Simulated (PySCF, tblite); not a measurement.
# C₂H₆BFO₃: a rotation path, then NMR shifts on frames, part 2 of 2

tblite 0.8.0 and PySCF 2.14.0. Atoms count from 0. Earlier steps stand in the parts before.

## Step 5: NMR shieldings: image 5, PBE0/pcSseg-1

The job: settings as JSON, then the geometry in Å.

```
{"job": {"kind": "nmr", "xc": "PBE0", "basis": "pcSseg-1", "pop": false}, "charge": 0, "multiplicity": 1}
C     -1.971700     0.164200    -0.127300
C     -0.776400    -0.644100     0.366600
F     -0.508000    -1.636300    -0.542600
O      0.313800     0.174500     0.584300
B      1.537100     0.209200    -0.027200
O      2.376600     1.209200     0.366600
O      1.947900    -0.669300    -0.964100
H     -1.670600     0.765600    -0.980900
H     -2.322500     0.815500     0.667000
H     -2.768600    -0.511400    -0.425000
H     -1.008900    -1.166300     1.311700
H      2.006200     1.798500     1.021500
H      2.840700    -0.508800    -1.268300
```

With the program's defaults for keys left out, this is: GIAO PBE0/pcSseg-1 NMR shielding, non-relativistic, gas phase.

Standard output:

```text
coarse grid: 11328 points
cycle   1  E = -429.5717911335  dE =  1.052e+00  |g| = 1.082e+00  |ddm| = 2.993e+00
cycle   2  E = -429.4372238963  dE =  1.346e-01  |g| = 1.422e+00  |ddm| = 1.310e+00
cycle   3  E = -429.7726003072  dE = -3.354e-01  |g| = 7.169e-02  |ddm| = 7.672e-01
cycle   4  E = -429.7732995592  dE = -6.993e-04  |g| = 4.261e-02  |ddm| = 6.515e-02
cycle   5  E = -429.7736233127  dE = -3.238e-04  |g| = 9.960e-03  |ddm| = 2.903e-02
cycle   6  E = -429.7736378914  dE = -1.458e-05  |g| = 3.066e-03  |ddm| = 6.900e-03
cycle   7  E = -429.7736397623  dE = -1.871e-06  |g| = 4.992e-04  |ddm| = 2.030e-03
final grid: 111088 points
cycle   8  E = -429.8494155231  dE = -4.264e-05  |g| = 1.038e-02  |ddm| = 1.971e-02
cycle   9  E = -429.8494026643  dE =  1.286e-05  |g| = 1.361e-02  |ddm| = 1.282e-02
cycle  10  E = -429.8494352498  dE = -3.259e-05  |g| = 7.320e-04  |ddm| = 7.145e-03
cycle  11  E = -429.8494353448  dE = -9.499e-08  |g| = 2.607e-04  |ddm| = 6.296e-04
cycle  12  E = -429.8494353557  dE = -1.090e-08  |g| = 1.022e-04  |ddm| = 1.821e-04
cycle  13  E = -429.8494353574  dE = -1.658e-09  |g| = 1.858e-05  |ddm| = 6.026e-05
cycle  14  E = -429.8494353575  dE = -5.741e-11  |g| = 5.801e-06  |ddm| = 1.590e-05
converged SCF energy = -429.8494353575

GIAO shielding tensors (ppm)
atom      isotropic    diamagn.    paramagn.     s11        s22        s33       span
  0 C      159.452     249.842     -90.390    140.181    151.112    187.063     46.882
  1 C       76.197     236.267    -160.070     53.701     75.949     98.942     45.241
  2 F      314.624     474.940    -160.317    227.949    334.079    381.843    153.895
  3 O      205.441     399.892    -194.451    166.916    199.418    249.989     83.073
  4 B       84.639     196.335    -111.696     75.478     87.699     90.741     15.263
  5 O      247.867     387.284    -139.417    182.944    259.896    300.761    117.817
  6 O      253.257     386.741    -133.484    188.254    284.160    287.356     99.101
  7 H       30.228      30.753      -0.525     27.220     29.400     34.063      6.843
  8 H       30.321      29.567       0.754     26.862     28.295     35.806      8.944
  9 H       30.228      28.543       1.685     26.367     28.052     36.263      9.896
 10 H       25.564      28.449      -2.885     23.083     24.264     29.344      6.262
 11 H       28.638      32.995      -4.357     21.920     25.185     38.808     16.888
 12 H       28.266      29.764      -1.498     21.328     24.098     39.371     18.044
```

Wall time 12 s (1 thread of Arm Neoverse V1, shared host); peak memory 0.72 GiB.

In short: δ C1 110.7, C0 27.5, F2 -143.7, O3 130.6, H10 6.15, H12 3.45 ppm.

## Step 6: Nuclear shieldings: image 6, PBE0/pcSseg-1

The job: settings as JSON, then the geometry in Å.

```
{"job": {"kind": "nmr", "xc": "PBE0", "basis": "pcSseg-1", "pop": false}, "charge": 0, "multiplicity": 1}
C     -1.871500     0.142200    -0.209600
C     -0.780000    -0.670000     0.477600
F     -0.487300    -1.769700    -0.292000
O      0.342800     0.090700     0.734000
B      1.478700     0.236600    -0.019900
O      2.370200     1.175100     0.405600
O      1.752300    -0.489200    -1.123200
H     -1.455300     0.635800    -1.083600
H     -2.252700     0.888500     0.480900
H     -2.677900    -0.518200    -0.515500
H     -1.129500    -1.073700     1.443300
H      2.089000     1.664000     1.177200
H      2.616800    -0.311600    -1.492600
```

Level: GIAO PBE0/pcSseg-1 NMR shielding, non-relativistic, gas phase.

Standard output:

```text
coarse grid: 11328 points
cycle   1  E = -429.5734834192  dE =  1.048e+00  |g| = 1.081e+00  |ddm| = 2.997e+00
cycle   2  E = -429.4395161010  dE =  1.340e-01  |g| = 1.420e+00  |ddm| = 1.297e+00
cycle   3  E = -429.7736426134  dE = -3.341e-01  |g| = 7.152e-02  |ddm| = 7.584e-01
cycle   4  E = -429.7743538321  dE = -7.112e-04  |g| = 4.188e-02  |ddm| = 6.480e-02
cycle   5  E = -429.7746689042  dE = -3.151e-04  |g| = 9.915e-03  |ddm| = 2.840e-02
cycle   6  E = -429.7746831642  dE = -1.426e-05  |g| = 3.113e-03  |ddm| = 6.846e-03
cycle   7  E = -429.7746850758  dE = -1.912e-06  |g| = 4.904e-04  |ddm| = 2.052e-03
final grid: 111088 points
cycle   8  E = -429.8505138057  dE = -4.446e-05  |g| = 1.003e-02  |ddm| = 1.900e-02
cycle   9  E = -429.8505015598  dE =  1.225e-05  |g| = 1.322e-02  |ddm| = 1.251e-02
cycle  10  E = -429.8505322874  dE = -3.073e-05  |g| = 6.705e-04  |ddm| = 6.902e-03
cycle  11  E = -429.8505323635  dE = -7.605e-08  |g| = 2.587e-04  |ddm| = 5.978e-04
cycle  12  E = -429.8505323746  dE = -1.111e-08  |g| = 8.518e-05  |ddm| = 1.678e-04
cycle  13  E = -429.8505323758  dE = -1.145e-09  |g| = 2.030e-05  |ddm| = 5.240e-05
cycle  14  E = -429.8505323758  dE = -6.889e-11  |g| = 5.782e-06  |ddm| = 1.565e-05
converged SCF energy = -429.8505323758

GIAO shielding tensors (ppm)
atom      isotropic    diamagn.    paramagn.     s11        s22        s33       span
  0 C      159.879     250.232     -90.354    140.491    152.306    186.839     46.348
  1 C       76.353     236.611    -160.258     53.874     75.834     99.352     45.478
  2 F      313.106     474.972    -161.866    220.509    338.181    380.628    160.120
  3 O      203.604     399.042    -195.438    162.775    193.233    254.804     92.029
  4 B       84.205     196.447    -112.242     75.041     87.595     89.979     14.938
  5 O      247.173     387.102    -139.929    179.946    261.343    300.228    120.282
  6 O      252.828     387.243    -134.415    187.584    285.222    285.678     98.093
  7 H       30.183      31.090      -0.907     26.967     29.814     33.768      6.801
  8 H       30.352      29.764       0.589     26.905     28.300     35.851      8.946
  9 H       30.204      28.656       1.548     26.328     27.970     36.316      9.988
 10 H       25.653      28.357      -2.703     23.027     24.353     29.580      6.553
 11 H       28.568      32.735      -4.167     21.849     25.029     38.827     16.977
 12 H       28.219      29.913      -1.694     21.310     23.947     39.401     18.091
```

Run time: 12 s. Hardware: 1 thread of Arm Neoverse V1, shared host; peak memory 0.73 GiB.

This run: δ C1 110.6, C0 27.0, F2 -142.2, O3 132.5, H10 6.06, H12 3.50 ppm.

## Step 7: NMR shieldings: image 8, PBE0/pcSseg-1

The job: settings as JSON, then the geometry in Å.

```
{"job": {"kind": "nmr", "xc": "PBE0", "basis": "pcSseg-1", "pop": false}, "charge": 0, "multiplicity": 1}
C     -1.685300     0.001700    -0.401300
C     -0.794000    -0.640300     0.649000
F     -0.458400    -1.911600     0.226900
O      0.359300     0.062900     0.935900
B      1.356300     0.351900     0.031400
O      2.468200     0.968600     0.508200
O      1.254300     0.070600    -1.287000
H     -1.132200     0.080700    -1.332900
H     -1.981900     0.991000    -0.066600
H     -2.566500    -0.615800    -0.550000
H     -1.322400    -0.779800     1.605800
H      2.460900     1.125100     1.451400
H      2.037300     0.295500    -1.788600
```

Method: GIAO PBE0/pcSseg-1 NMR shielding, non-relativistic, gas phase.

Standard output:

```text
coarse grid: 11328 points
cycle   1  E = -429.5805190829  dE =  1.042e+00  |g| = 1.074e+00  |ddm| = 2.995e+00
cycle   2  E = -429.4475286700  dE =  1.330e-01  |g| = 1.413e+00  |ddm| = 1.269e+00
cycle   3  E = -429.7776029677  dE = -3.301e-01  |g| = 7.085e-02  |ddm| = 7.438e-01
cycle   4  E = -429.7783528140  dE = -7.498e-04  |g| = 3.909e-02  |ddm| = 6.437e-02
cycle   5  E = -429.7786371334  dE = -2.843e-04  |g| = 9.565e-03  |ddm| = 2.690e-02
cycle   6  E = -429.7786498022  dE = -1.267e-05  |g| = 3.222e-03  |ddm| = 6.587e-03
cycle   7  E = -429.7786517562  dE = -1.954e-06  |g| = 4.740e-04  |ddm| = 2.076e-03
final grid: 111088 points
cycle   8  E = -429.8552229881  dE = -4.285e-05  |g| = 1.040e-02  |ddm| = 1.929e-02
cycle   9  E = -429.8552087217  dE =  1.427e-05  |g| = 1.393e-02  |ddm| = 1.287e-02
cycle  10  E = -429.8552425489  dE = -3.383e-05  |g| = 7.169e-04  |ddm| = 7.237e-03
cycle  11  E = -429.8552426354  dE = -8.646e-08  |g| = 2.833e-04  |ddm| = 6.146e-04
cycle  12  E = -429.8552426486  dE = -1.321e-08  |g| = 9.103e-05  |ddm| = 1.808e-04
cycle  13  E = -429.8552426499  dE = -1.317e-09  |g| = 1.929e-05  |ddm| = 5.637e-05
cycle  14  E = -429.8552426500  dE = -6.082e-11  |g| = 5.589e-06  |ddm| = 1.556e-05
converged SCF energy = -429.8552426500

GIAO shielding tensors (ppm)
atom      isotropic    diamagn.    paramagn.     s11        s22        s33       span
  0 C      163.392     251.139     -87.747    143.806    159.721    186.649     42.843
  1 C       76.239     237.665    -161.426     53.694     75.024     99.999     46.304
  2 F      307.113     475.402    -168.290    199.160    345.720    376.457    177.298
  3 O      198.958     397.026    -198.068    123.578    192.502    280.795    157.217
  4 B       83.036     196.534    -113.498     74.178     86.477     88.452     14.274
  5 O      245.379     386.623    -141.245    173.964    264.297    297.874    123.910
  6 O      252.072     388.872    -136.800    187.075    283.721    285.421     98.346
  7 H       28.942      30.862      -1.920     24.033     30.134     32.659      8.626
  8 H       30.645      30.373       0.272     26.995     28.646     36.296      9.301
  9 H       30.290      28.780       1.510     26.428     27.914     36.529     10.101
 10 H       25.743      28.382      -2.639     23.018     24.386     29.826      6.808
 11 H       28.305      32.040      -3.735     21.531     24.606     38.778     17.247
 12 H       28.113      30.301      -2.188     21.180     23.752     39.407     18.227
```

Run time: 12 s. Hardware: 1 thread of Arm Neoverse V1, shared host; peak memory 0.73 GiB.

This run: δ C1 110.7, C0 23.5, F2 -136.2, O3 137.1, H10 5.97, H12 3.60 ppm.

## Step 8: Comparing the runs: NMR shifts

Shifts (ppm) of some atoms, chosen among heavy atoms and hydrogens apart, with basis size and wall time:

```tsv
frame	C0	H11	H7	F2	O3	O5	O6	functions	time
image 0	24.9	3.47	1.71	-132.5	143.8	87.4	78.1	149	17 s
image 2	25.8	3.33	1.60	-134.1	140.4	87.1	82.1	149	12 s
image 5	27.5	3.08	1.49	-143.7	130.6	88.2	82.8	149	12 s
image 6	27.0	3.15	1.53	-142.2	132.5	88.9	83.3	149	12 s
image 8	23.5	3.41	2.77	-136.2	137.1	90.7	84.0	149	12 s
```

## Step 9: Results

The summary covers parts 1 to 2.

| quantity | value |
| --- | --- |
| barrier | 0.125 eV (2.9 kcal/mol) at image 5 |
| end to end (GFN2-xTB) | 0.003 eV |
| 13C shifts against TMS (PBE0/pcSseg-1, image 0) | 108.2, 24.9 ppm |
| 1H shifts against TMS (PBE0/pcSseg-1, image 0) | 6.34, 3.59, 3.47, 1.71, 1.46, 1.17 ppm |
| 19F shifts against CFCl3 (PBE0/pcSseg-1, image 0) | -132.5 ppm |
| 17O shifts against H2O (PBE0/pcSseg-1, image 0) | 143.8, 87.4, 78.1 ppm |
| 11B shifts against BF3·OEt2 (PBE0/pcSseg-1, image 0) | 17.5 ppm |
| surface potential, least and greatest | -1.21 V and 2.36 V |
| range of the shift of O3 | 130.6 to 143.8 ppm |

What this shows: Along the band the dihedral turns by 140°, and the top (dihedral 244°) lies 2.9 kcal/mol above the start (GFN2-xTB, rough), so at room temperature this motion is fast. The top was not checked by a frequency run. Shifts at one fixed geometry are not the observed spectrum, which averages over the motion. In the first frame run (image 0): The widest tensor belongs to F2: span 177 ppm, with a paramagnetic part of -172 ppm. Across the 5 runs the shift of O3 moves most, between 130.6 (image 5) and 143.8 ppm (image 0).
